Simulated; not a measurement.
# Th2Si (antifluorite): from the first guess to the electronic structure, part 2 of 2

Aim: bring Th2Si (antifluorite) to zero pressure, then compute its bands, density of states and charges. The start comes from a prototype table, not from a measured structure.

DFT PBEsol, scalar-relativistic, plane waves, PAW. Earlier steps stand in the parts before.

### Step 9. Bands and density of states at the final cell

Input file input.yaml:

```yaml
crystal:
  lattice:
    - [0.0, 3.4746373225, 3.4746373225]
    - [3.4746373225, 0.0, 3.4746373225]
    - [3.4746373225, 3.4746373225, 0.0]
  atoms:
    - { symbol: Th, position: [0.25, 0.25, 0.25] }
    - { symbol: Th, position: [0.75, 0.75, 0.75] }
    - { symbol: Si, position: [0.0, 0.0, 0.0] }
basis:
  ecutwfc: 420
  ecutrho_ratio: 4
kpoints:
  mp_grid: { grid: [8, 8, 8] }
  band_path:
    path:
      - [[0.0, 0.0, 0.0], [0.5, 0.0, 0.5], [0.625, 0.25, 0.625]]
      - [[0.375, 0.375, 0.75], [0.0, 0.0, 0.0], [0.5, 0.5, 0.5], [0.5, 0.25, 0.75], [0.5, 0.0, 0.5]]
    npoints: 14
hamiltonian:
  xc: pbesol
scf:
  occupations: { method: gaussian, width: 0.05 }
  n_extra_bands: 16
output:
  forces: true
  stress: true
  eigenvalues: true
  populations: true
  hubbard: { sites: [{ species: Th, l: f }] }
  dos: { projected: true, de: 0.02, nscf_kmesh: { grid: [12, 12, 12] } }
  bader: false
  write_density: true
  write_potential: true
  elf: true
  volumetric_format: npy
```

Run with:

```console
> dft run input.yaml --threads 4 --pin off --max-ram 4096MiB --backend cpu --events-out ev --progress --plain --runs-dir out
```

What it wrote, cut to the lines that bear on the results:

```text
Warning: RAYON_NUM_THREADS=4 ignored (pool sized by the plan → 4); use --threads N
Th: projections on atomic orbitals take those of the free atom [Xe 4f14 5d10] 5f0 6s2 6p6 6d2 7s2, of charge +0.00 (hamiltonian.pseudopotentials.projection_atoms); the dataset's partial waves leave at most 9.8e-5 of an orbital's norm unspanned inside its sphere
scf.n_extra_bands = 16 over 14 filled bands (N_el = 28.0): the run solves 30 bands
[...]
Pseudopotentials: kind: paw
Pseudopotential: Th, paw, valence charge 12, recommended cutoff 420 eV (normal), Th.paw
Pseudopotential: Si, paw, valence charge 4, recommended cutoff 420 eV (normal), Si.paw
Functional definition: PBEsol
[...]
Crystal: 3 atoms, lattice volume = 83.899 Å³
Basis set: ecut = 420 eV, 1639 PW (Γ), exchange–correlation on 72×72×72 points (8 copies of the dense FFT grid, shifted against one another)
[...]
  atom   2  Th    -0.00000000     0.00000000    -0.00000000
  atom   3  Si    -0.00000000     0.00000000    -0.00000000
[...]
--- Stress (GPa, compression-positive) ---
        0.106668       0.000000      -0.000000
       -0.000000       0.106668       0.000000
        0.000000       0.000000       0.106668
  P = ⅓ Tr σ = 0.1067 GPa (1.067 kbar)
--- Band table (eV; the first three rows and the last of 29) ---
[...]
--- Löwdin populations: 3 sites ---
  site symbol       q [e]
     0     Th     11.9542
     1     Th     11.9542
     2     Si      3.9876
  spilling = 0.003718 (of n_electrons = 28.000000)
--- Occupation matrices: 2 shells (Löwdin-built; ε = 2.00e-2, provisional) ---
  Th0 f_5F: site group Td (-43m)
  Th0 f_5F -      Tr n = 0.2427  λ = 0.031 0.031 0.031 0.031 0.040 0.040 0.040  [7× z3 0.14 (T1 0.43) T1(0.43)]
  Th1 f_5F: site group Td (-43m)
  Th1 f_5F -      Tr n = 0.2427  λ = 0.031 0.031 0.031 0.031 0.040 0.040 0.040  [7× z3 0.14 (T1 0.43) T1(0.43)]
  Tr n, λ and their labels are of the run-group-symmetrised matrices; stabiliser: 96 of 96 elements of G0×{1,Θ} (closed), max defect 2.1e-16 at τ = 4.2e-3
```

Run time: 2.9 s. Hardware: 4 threads of Intel Xeon 6975P-C (Granite Rapids), shared host; peak memory 0.51 GiB.

Result: volume 27.966 Å³/atom, pressure 0.11 GPa, no gap.

Levels next to the Fermi level at the named points, in eV from the Fermi level:

| point | filled | empty |
| --- | --- | --- |
| Γ | -1.91 -1.91 -0.91 | 1.81 1.81 1.81 |
| X | -1.18 -0.99 -0.82 | 0.62 1.52 1.52 |
| U | -1.74 -1.43 -0.20 | 0.38 0.62 1.07 |
| K | -1.74 -1.43 -0.20 | 0.38 0.62 1.07 |
| L | -0.22 -0.22 -0.19 | 0.43 0.89 0.89 |
| W | -2.87 -2.31 -0.42 | 0.15 0.15 0.44 |

Bands that cross the Fermi level on the path (counted from 0), with the number of crossings: 13: 4, 14: 10.

States per cell in windows of 1 eV (zero at the Fermi level), total and by projection:

| from | to | total | Th 5f | Th 6d | Si 3p |
| --- | --- | --- | --- | --- | --- |
| -7 | -6 | 0.00 | 0.00 | 0.00 | 0.00 |
| -6 | -5 | 0.00 | 0.00 | 0.00 | 0.00 |
| -5 | -4 | 0.13 | 0.00 | 0.05 | 0.04 |
| -4 | -3 | 1.71 | 0.04 | 0.71 | 0.57 |
| -3 | -2 | 3.50 | 0.28 | 1.44 | 1.34 |
| -2 | -1 | 1.61 | 0.15 | 1.08 | 0.29 |
| -1 | 0 | 2.85 | 0.39 | 2.02 | 0.19 |
| 0 | 1 | 4.34 | 1.74 | 1.94 | 0.24 |
| 1 | 2 | 11.31 | 8.78 | 1.72 | 0.23 |
| 2 | 3 | 10.97 | 9.39 | 1.21 | 0.16 |

Below -7 eV the file holds 2.0 more states, down to its end at -10 eV.

The maps below are laid out on this run's own conventional cell (a, b, c = 6.949, 6.949, 6.949 Å).

Density in a lattice plane of the grid's cell (edges 6.95 and 6.95 Å, at 0.250 of the third edge), which holds Th.

Ten even steps from ' ' (0.13 e/Å³) to '@' (1.57 e/Å³):
```
            ..                      ..          
      ..::======::..          ..::======::..    
    ..--##@@@@@@##--..      ..--##@@@@@@##--..  
    ::**@@##++##@@**::      ::**@@##++##@@**::  
    ::##@@==::==@@##::      ::##@@==::==@@##::  
    ::**@@##++##@@**::      ::**@@##++##@@**::  
    ..--##@@@@@@##--..      ..--##@@@@@@##--..  
      ..::======::..          ..::======::..    
            ..                      ..          
                                                
            ..                      ..          
      ..::======::..          ..::======::..    
    ..--##@@@@@@##--..      ..--##@@@@@@##--..  
    ::**@@##++##@@**::      ::**@@##++##@@**::  
    ::##@@==::==@@##::      ::##@@==::==@@##::  
    ::**@@##++##@@**::      ::**@@##++##@@**::  
    ..--##@@@@@@##--..      ..--##@@@@@@##--..  
      ..::======::..          ..::======::..    
            ..                      ..          
                                                
```
Columns run along the first of these edges and rows up along the second, over one cell in 24 and 20 even steps from the bottom left corner. Atoms in the plane (fractional): Th at (0.25, 0.25), Th at (0.75, 0.75), Th at (0.25, 0.75), Th at (0.75, 0.25).

ELF in the same plane.

Ten even steps from ' ' (0.04) to '@' (0.81):
```
++==--::::------::::--==++==--::::------::::--==
----::--++##%%##++--::------::--++##%%##++--::::
::::--**@@@@@@@@@@**--::::::--**@@@@@@@@@@**--::
::::++@@@@==  ==@@@@++::::::++@@@@==..==@@@@++::
::--##@@%%      %%@@##--::--##@@%%      %%@@##--
::::++@@@@==..==@@@@++::::::++@@@@==  ==@@@@++::
::::--**@@@@@@@@@@**--::::::--**@@@@@@@@@@**--::
--::::--++##%%##++--::------::--++##%%##++--::--
++==--::::------::::--==++==--::::------::::--==
****==--::::::::::--==******==--::::::::::--==**
++==--::::------::::--==++==--::::------::::--==
----::--++##%%##++--::::----::--++##%%##++--::--
::::--**@@@@@@@@@@**--::::::--**@@@@@@@@@@**--::
::::++@@@@==..==@@@@++::::::++@@@@==  ==@@@@++::
::--##@@%%      %%@@##--::--##@@%%      %%@@##--
::::++@@@@==  ==@@@@++::::::++@@@@==..==@@@@++::
::::--**@@@@@@@@@@**--::::::--**@@@@@@@@@@**--::
----::--++##%%##++--::----::::--++##%%##++--::--
++==--::::------::::--==++==--::::------::::--==
****==--::::::::::--==******==--::::::::::--==**
```
Columns run along the first of these edges and rows up along the second, over one cell in 24 and 20 even steps from the bottom left corner. Atoms in the plane (fractional): Th at (0.25, 0.25), Th at (0.75, 0.75), Th at (0.25, 0.75), Th at (0.75, 0.25).

Both are smooth fields of the valence electrons: close to the nuclei they are not physical.

Maxima of ELF outside the ion cores: 0.79 in the shell around Si, 1.0 Å from Si; 0.47 between the atoms, 3.0 Å from Th.

ELF in the plane through atom 1 (Th) and two of its nearest Si neighbours, 7.2 Å on a side, that atom in the middle and its first bond to the right.

Ten even steps from ' ' (0.01) to '@' (0.82):
```
@@%%==::==##%%%%%%%%@@@@%%++::--##@@@@@@@@%%++::..
##@@##--==%%%%**----++%%%%++::++@@%%--::**@@%%--..
--@@##--==%%%%====++--##%%++::**@@++    ::@@%%--..
%%@@**::==%%@@##====**%%%%++::++@@@@++--##@@##::..
@@##--::==##@@@@%%%%%%%%##++----**@@@@@@%%**--::::
--::..::==##%%%%%%**++==----::::--======--::--==++
....::--==++++++--::----++++==--::------++**##%%%%
::::--======--::::++%%@@@@@@@@**----**%%%%%%%%@@@@
--==++====::....==%%@@++::**@@%%==--**%%##==--==##
==++++++==::....++@@%%      ##%%==--**%%**--**--++
====++==--::....==%%@@++::++@@%%----**@@##++--==##
====--::::::::..::**@@@@@@@@%%++::--**@@@@@@%%%%%%
==--..........::::--==++++==--..::--**%%%%%%##**++
==::..::--==++==--::::::........::==++**++==--::--
==::--##@@@@@@@@**--::..::::::----====--::::--**%%
==--**@@%%==++@@@@++::..::--========--::..::##@@%%
----##%%::    **@@##::..::--++++++==--....--%%@@--
==--##@@**..--%%@@**::..::--==++====--....--##@@##
==::++%%@@@@@@%%**--::::--====----::::::..::==%%@@
```
Atoms in the plane (Å from the middle): Th (-2.0, -2.8), Th (2.0, 2.8), Th (0.0, 0.0), Si (-1.0, 2.8), Si (3.0, 0.0).

### Step 10. Outcome

The summary covers parts 1 to 2. Changes of volume or cell count from the first structure of part 1.

| quantity | value |
| --- | --- |
| space group | Fm-3m (No. 225) |
| conventional cell | a = 6.949 Å, b = 6.949 Å, c = 6.949 Å, α = 90.00°, β = 90.00°, γ = 90.00° |
| volume | 27.966 Å³/atom |
| pressure | 0.11 GPa |
| gap | none (metal) |
| states at the Fermi level | about 3 per eV per cell |
| highest ELF outside the cores | 0.79, about 1.0 Å from Si |

In words: From the first run shown, the volume went from 32.20 to 27.97 Å³/atom (-13.1 %) in 6 runs, where the pressure is zero within 0.11 GPa. It comes out metallic; the largest share of the states at the Fermi level is Th 6d (59 % of the projected weight, then Th 5f with 26 %). Spin–orbit coupling is left out, though the cell holds Th; in elements this heavy it can shift levels and gaps by tenths of an eV.
